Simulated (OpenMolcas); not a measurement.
**CaI (SMILES [Ca][I]): a chain of runs**

Wanted: a single-point energy (UHF/STO-3G), then the energy (CASSCF(3,3)/STO-3G), then a single-point energy (CASPT2(3,3)/STO-3G) of CaI. 

The calculation is run with OpenMolcas 26.06.

**1. The structure to begin with**

CaI: 2 atoms, total charge 0, spin state doublet. SMILES: `[Ca][I]`. Geometry: a GFN2-xTB relaxation, a rough one for these elements and not checked as a minimum.

Bond lengths: Ca1–I2 2.927 Å.

**2. A single-point energy at UHF/STO-3G (RICD fitting, scramble 0.25) (run 1)**

Contents of mol.xyz:

```xyz
2

Ca     0.000000     0.000000     0.000000
I      0.000000     0.000000     2.927200
```

Contents of step1.inp:

```
* CaI Hartree-Fock

&gateway
 coord
 mol.xyz
 basis
 STO-3G
 group
 NoSym
 ricd

&seward

&scf
 uhf
 spin
 2
 scramble
 0.25
 prorbitals
 0
```

Command:

```bash
export MOLCAS_MEM=1860
pymolcas step1.inp > step1.log
```

The program printed, cut to the lines that bear on the results:

```text
--- Start Module: gateway ---
[...]
--- Stop Module: gateway /rc=_RC_ALL_IS_WELL_ ---
--- Start Module: seward ---
[...]
      Basis functions           40
--- Stop Module: seward /rc=_RC_ALL_IS_WELL_ ---
--- Start Module: scf ---
[...]
       Convergence after  12 Iterations
[...]
::    Total SCF energy                              -7520.7372068652
[...]
      Total spin, S                                     0.5017016228
[...]
      Total electronic charge=   73.000000
      Total            charge=   -0.000000
[...]
      Dipole Moment (debye):
      Origin of the operator (angstrom)=    0.0000    0.0000    2.2262
                   X= -8.1526E-09               Y= -2.6919E-06               Z= -5.0525E+00           Total=  5.0525E+00
      Quadrupole Moment (debye*angstrom):
[...]
--- Stop Module: scf /rc=_RC_ALL_IS_WELL_ ---
[...]
```

It took 2.4 s on 1 thread of Arm Neoverse V1, shared host; peak memory 0.08 GiB.

**3. A single-point energy at CASSCF(3,3)/STO-3G (RICD fitting) (run 2)**

mol.xyz is that of step 2.

Contents of step2.inp:

```
* CaI CASSCF
&GATEWAY
Coord
mol.xyz
Basis
STO-3G
Group
NoSym
RICD
&SEWARD
&RASSCF
FileOrb
$CurrDir/step1.UnaOrb
Spin
2
Nactel
3 0 0
Inactive
35
Ras2
3
OrbListing
Nothing
OrbAppear
Compact
```

Command:

```bash
export MOLCAS_MEM=1860
pymolcas step2.inp > step2.log
```

The program printed, cut to the lines that bear on the results:

```text
--- Start Module: gateway ---
[...]
--- Stop Module: gateway /rc=_RC_ALL_IS_WELL_ ---
--- Start Module: seward ---
[...]
      Basis functions           40
--- Stop Module: seward /rc=_RC_ALL_IS_WELL_ ---
--- Start Module: rasscf ---
[...]
      Number of active orbitals                  3
[...]
      Spin quantum number                      0.5
[...]
      Active orbitals                            3
[...]
      Number of CSFs                             8
[...]
      Number of root(s) required                 1
[...]
      Convergence after  9 iterations
[...]
      printout of CI-coefficients larger than  0.05 for root  1
      energy=   -7520.740637
      conf/sym  111     Coeff  Weight
             1  2u0   0.99669 0.99338
             8  0u2   0.05452 0.00297
      Natural orbitals and occupation numbers for root  1
      sym 1:   1.989207   1.001096   0.009697
      ************************************************************************************************************************
      *                                                    Final results                                                     *
[...]
::    RASSCF root number  1 Total energy:  -7520.74063701
[...]
      Total electronic charge=   73.000000
      Total            charge=   -0.000000
[...]
      Dipole Moment (debye):
      Origin of the operator (angstrom)=    0.0000    0.0000    2.2262
                   X= -6.7367E-07               Y=  4.6932E-07               Z= -4.7849E+00           Total=  4.7849E+00
      Quadrupole Moment (debye*angstrom):
[...]
--- Stop Module: rasscf /rc=_RC_ALL_IS_WELL_ ---
[...]
```

Wall time 2.4 s (1 thread of Arm Neoverse V1, shared host); peak memory 0.083 GiB.

**4. The energy at CASPT2(3,3)/STO-3G (RICD fitting, ipea shift 0.25 Eh, pt2 variant SS) (run 3)**

mol.xyz is that of step 3.

Contents of step3.input:

```
* CaI CASPT2
>>> EXPORT MOLCAS_PRINT=2

&GATEWAY
 Coord
 mol.xyz
 Basis
 STO-3G
 Group
 NoSym
 RICD

&SEWARD

&RASSCF
 FileOrb
 $CurrDir/step2.RasOrb
 Spin
 2
 Nactel
 3 0 0
 Inactive
 35
 Ras2
 3
 OrbListing
 Nothing
 OrbAppear
 Compact

&CASPT2
 Imaginary
 0.2
```

Command:

```bash
export MOLCAS_MEM=1860
pymolcas step3.input > step3.log
```

The program printed, cut to the lines that bear on the results:

```text
--- Start Module: gateway ---
[...]
--- Stop Module: gateway /rc=_RC_ALL_IS_WELL_ ---
[...]
      Basis functions           40
[...]
--- Start Module: rasscf ---
[...]
      Number of active orbitals                  3
[...]
      Spin quantum number                      0.5
[...]
      Active orbitals                            3
[...]
      Number of CSFs                             8
[...]
      Number of root(s) required                 1
[...]
      Convergence after  4 iterations
[...]
      printout of CI-coefficients larger than  0.05 for root  1
      energy=   -7520.740637
      conf/sym  111     Coeff  Weight
             1  2u0   0.99669 0.99338
             8  0u2   0.05452 0.00297
      Natural orbitals and occupation numbers for root  1
      sym 1:   1.989207   1.001096   0.009698
      ************************************************************************************************************************
      *                                                    Final results                                                     *
[...]
::    RASSCF root number  1 Total energy:  -7520.74063701
[...]
      Total electronic charge=   73.000000
      Total            charge=   -0.000000
[...]
      Dipole Moment (debye):
      Origin of the operator (angstrom)=    0.0000    0.0000    2.2262
                   X= -4.5628E-07               Y=  1.4228E-06               Z= -4.7849E+00           Total=  4.7849E+00
      Quadrupole Moment (debye*angstrom):
[...]
--- Stop Module: rasscf /rc=_RC_ALL_IS_WELL_ ---
--- Start Module: caspt2 ---
[...]
      E2 (Variational):          -0.0085508102
      Total energy:           -7520.7491878234
[...]
      Reference weight:           0.99387
[...]
::    CASPT2 Root  1     Total energy:  -7520.74918782
[...]
--- Stop Module: caspt2 /rc=_RC_ALL_IS_WELL_ ---
[...]
```

Wall time 2.4 s (1 thread of Arm Neoverse V1, shared host); peak memory 0.083 GiB.

**5. Outcome**

```
                                                 quantity           value
                          run 1, UHF/STO-3G: total energy  -7520.73721 Eh
                         run 1, UHF/STO-3G: dipole moment          5.05 D
    run 1, UHF/STO-3G: HOMO energy (highest over α and β)        -4.88 eV
     run 1, UHF/STO-3G: LUMO energy (lowest over α and β)         2.69 eV
                                  run 1, UHF/STO-3G: ⟨S²⟩           0.753
                  run 2, CASSCF(3,3)/STO-3G: total energy  -7520.74064 Eh
run 2, CASSCF(3,3)/STO-3G: dipole moment (CASSCF density)          4.78 D
                  run 3, CASPT2(3,3)/STO-3G: total energy  -7520.74919 Eh
run 3, CASPT2(3,3)/STO-3G: dipole moment (CASSCF density)          4.78 D
```

In words: Relativity is left out (run 1, UHF/STO-3G) although the molecule holds a heavy atom. Relativity is left out (run 2, CASSCF(3,3)/STO-3G) although the molecule holds a heavy atom. Relativity is left out (run 3, CASPT2(3,3)/STO-3G) although the molecule holds a heavy atom.
